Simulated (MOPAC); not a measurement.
**AM1 run of C2H6AlFO2 (SMILES C[O][Al]([F])[O]C)**

Aim: the vertical ionisation energy of C2H6AlFO2 at AM1, from 2 runs. 

Program for the calculation: MOPAC 23.2.5.

11 further runs of the same task are left out: 11 set aside as unsound or not needed.

**1. Starting point**

C2H6AlFO2: 12 atoms, total charge 0, spin state singlet. SMILES: `C[O][Al]([F])[O]C`. The shape was relaxed beforehand at AM1. This is one conformer, not always the lowest.

Bond lengths: C1–O2 1.394 Å, O2–Al3 1.722 Å, Al3–F4 1.573 Å, Al3–O5 1.722 Å, O5–C6 1.394 Å, C1–H7 1.124 Å, C1–H8 1.121 Å, C1–H9 1.121 Å, C6–H10 1.124 Å, C6–H11 1.121 Å, C6–H12 1.121 Å. Some angles: C1–O2–Al3 117.6°, O2–Al3–F4 114.8°, O2–Al3–O5 130.4°, F4–Al3–O5 114.8°, Al3–O5–C6 117.6°, O2–C1–H7 105.8°, O2–C1–H8 111.9°, O2–C1–H9 111.0°, O5–C6–H10 105.8°, O5–C6–H11 111.9°.

**2. Vibrational wavenumbers at AM1**

The input, c2h6alfo2.mop:

```
AM1 FORCE THERMO(200,600,200) THREADS=1 AUX(PRECISION=6)
C2H6AlFO2

C -0.978244 1 -1.376437 1 0.325991 1
O -1.306462 1 -0.303781 1 1.153579 1
Al -0.476884 1 1.184022 1 0.899598 1
F -0.960094 1 2.372494 1 1.810164 1
O 0.796270 1 1.580811 1 -0.190315 1
C 1.321982 1 0.553221 1 -0.971920 1
H -1.507413 1 -2.268759 1 0.757339 1
H 0.125698 1 -1.570613 1 0.311994 1
H -1.340698 1 -1.201398 1 -0.720623 1
H 2.011710 1 1.049914 1 -1.706673 1
H 0.521393 1 0.001010 1 -1.529318 1
H 1.907238 1 -0.168882 1 -0.344666 1
```

On the command line:

```console
$ mopac c2h6alfo2.mop
```

c2h6alfo2.out, cut to the lines that bear on the results:

```text
MOPAC v23.2.5
AM1 CALCULATION RESULTS
[...]
           Empirical Formula: C2 H6 O2 Al F  =    12 atoms
      MOLECULAR POINT GROUP   :   C2
[...]
 DIPOLE           X         Y         Z       TOTAL
 POINT-CHG.    -3.061     0.150    -0.173     3.070
 HYBRID         0.051    -0.003     0.003     0.052
 SUM           -3.010     0.147    -0.170     3.018
          GRADIENT NORM =   0.01610
[...]
          ZERO POINT ENERGY      55.939 KCAL/MOL
[...]
 FREQUENCY            70.01         O  5 -- C  6         +13.2% (639.9%)      0.0%
[...]
 FREQUENCY            99.87         C  1 -- O  2         +13.1% (327.2%)      0.0%
[...]
 FREQUENCY          3042.02         C  1 -- H  7         +28.7% ( 55.3%)     99.6%
[...]
 FREQUENCY          3042.28         C  6 -- H 10         +29.2% ( 55.8%)     99.6%
[...]
 FREQUENCY          3123.75         C  6 -- H 10         +20.7% ( 43.9%)     97.2%
[...]
 FREQUENCY          3125.06         C  1 -- H  7         +20.2% ( 43.4%)     97.1%
[...]
   TEMP. (K)   PARTITION FUNCTION   H.O.F.    ENTHALPY  HEAT CAPACITY ENTROPY
                                   KCAL/MOL   CAL/MOLE    CAL/K/MOL  CAL/K/MOL
 298.00  VIB.     0.2976D+03                  3541.5531    19.5331    23.2029
         ROT.     0.1214D+06                   888.2803     2.9808    26.2448
         INT.     0.3613D+08                  4429.8334    22.5139    49.4478
         TRA.     0.1086D+28                  1480.4672     4.9680    39.9465
         TOT.                     -223.501    5910.3005    27.4819    89.3943
 200.00  VIB.     0.3652D+02                  1816.7841    15.7876    16.2337
         ROT.     0.6675D+05                   596.1613     2.9808    25.0562
[...]
           FORCE CONSTANT IN CARTESIAN COORDINATES (Millidynes/A)
    ATOM   CHEMICAL       X               Y               Z
   NUMBER   SYMBOL  FORCE CONSTANT  FORCE CONSTANT  FORCE CONSTANT
      1       C        9.805817        7.981250        7.730095
      2       O       10.167597        5.447159        0.715838
      3      Al       11.070000        9.975533        0.642946
      4       F        8.053835        0.244688        0.114917
      5       O        9.590723        5.902955        0.836915
      6       C        9.777026        7.982452        7.757684
      7       H        1.353907        4.770324        0.723055
      8       H        1.575264        2.100528        3.117660
      9       H        1.537145        1.113307        4.145509
     10       H        1.158467        4.994440        0.694379
[...]
 * JOB ENDED NORMALLY *
[...]
```

It took 0.16 s on 1 thread of Arm Neoverse N1, shared host.

**3. The doublet cation: a single-point energy at AM1**

The input, job.mop:

```
AM1 DISP UHF CHARGE=1 1SCF THREADS=1 AUX(PRECISION=6)
C2H6AlFO2, AM1

C     -0.978244 1    -1.376437 1     0.325991 1
O     -1.306462 1    -0.303781 1     1.153579 1
Al    -0.476884 1     1.184022 1     0.899598 1
F     -0.960094 1     2.372494 1     1.810164 1
O      0.796270 1     1.580811 1    -0.190315 1
C      1.321982 1     0.553221 1    -0.971920 1
H     -1.507413 1    -2.268759 1     0.757339 1
H      0.125698 1    -1.570613 1     0.311994 1
H     -1.340698 1    -1.201398 1    -0.720623 1
H      2.011710 1     1.049914 1    -1.706673 1
H      0.521393 1     0.001010 1    -1.529318 1
H      1.907238 1    -0.168882 1    -0.344666 1
```

On the command line:

```console
$ mopac job.mop
```

job.out, cut to the lines that bear on the results:

```text
MOPAC v23.2.5
AM1 CALCULATION RESULTS
[...]
           Empirical Formula: C2 H6 O2 Al F  =    12 atoms
      MOLECULAR POINT GROUP   :   C2
[...]
     SCF FIELD WAS ACHIEVED
[...]
                              SUM =         17.68447 KCAL/MOL = FINAL HEAT OF FORMATION
          TOTAL ENERGY            =      -1507.96245 EV
          ELECTRONIC ENERGY       =      -4436.52451 EV
          CORE-CORE REPULSION     =       2928.56207 EV
          COSMO AREA              =        132.88 SQUARE ANGSTROMS
          COSMO VOLUME            =        125.12 CUBIC ANGSTROMS
          IONIZATION POTENTIAL    =         15.941231 EV
          ALPHA SOMO LUMO (EV)    =        -16.979 -5.598
          BETA  SOMO LUMO (EV)    =        -15.941 -9.963
          NO. OF ALPHA ELECTRONS  =         18
          NO. OF BETA  ELECTRONS  =         17
          MOLECULAR WEIGHT        =        108.0481         POINT GROUP:  C2
[...]
              NET ATOMIC CHARGES AND DIPOLE CONTRIBUTIONS
  ATOM NO.   TYPE          CHARGE      No. of ELECS.   s-Pop       p-Pop
    1          C          -0.083235        4.0832     1.24972     2.83351
    2          O          -0.255326        6.2553     1.85427     4.40106
    3         Al           1.065718        1.9343     0.77913     1.15515
    4          F          -0.284611        7.2846     1.85825     5.42636
    5          O          -0.255354        6.2554     1.85427     4.40108
    6          C          -0.083230        4.0832     1.24971     2.83352
    7          H           0.216540        0.7835     0.78346
    8          H           0.118146        0.8819     0.88185
    9          H           0.113383        0.8866     0.88662
   10          H           0.216469        0.7835     0.78353
   11          H           0.118200        0.8818     0.88180
   12          H           0.113300        0.8867     0.88670
 DIPOLE           X         Y         Z       TOTAL
 POINT-CHG.     2.044    -5.031    -3.854     6.659
 HYBRID        -0.128     0.316     0.243     0.419
 SUM            1.915    -4.715    -3.611     6.240
[...]
                    (S**2)  =    0.814704
[...]
 * JOB ENDED NORMALLY *
[...]
```

Wall time 0.04 s (1 thread of Arm Neoverse N1, shared host).

**4. Summary of results**

At AM1:

```
                                          quantity            value
                     run 2, AM1: heat of formation  -223.5 kcal/mol
            run 2, AM1: lowest harmonic wavenumber          70 cm⁻¹
           run 2, AM1: highest harmonic wavenumber        3125 cm⁻¹
                     run 2, AM1: zero-point energy     234.0 kJ/mol
                      doublet cation: total energy     -55.41660 Eh
        doublet cation: HOMO energy (over α and β)        -15.94 eV
        doublet cation: LUMO energy (over α and β)         -9.96 eV
                 doublet cation: heat of formation    17.7 kcal/mol
                              doublet cation: ⟨S²⟩            0.815
vertical ionisation energy (to the doublet cation)        10.459 eV
```

Removing an electron at fixed nuclei costs 10.46 eV (1009 kJ/mol). All 30 modes (run 2, AM1) are real, so the shape is a minimum at this level.
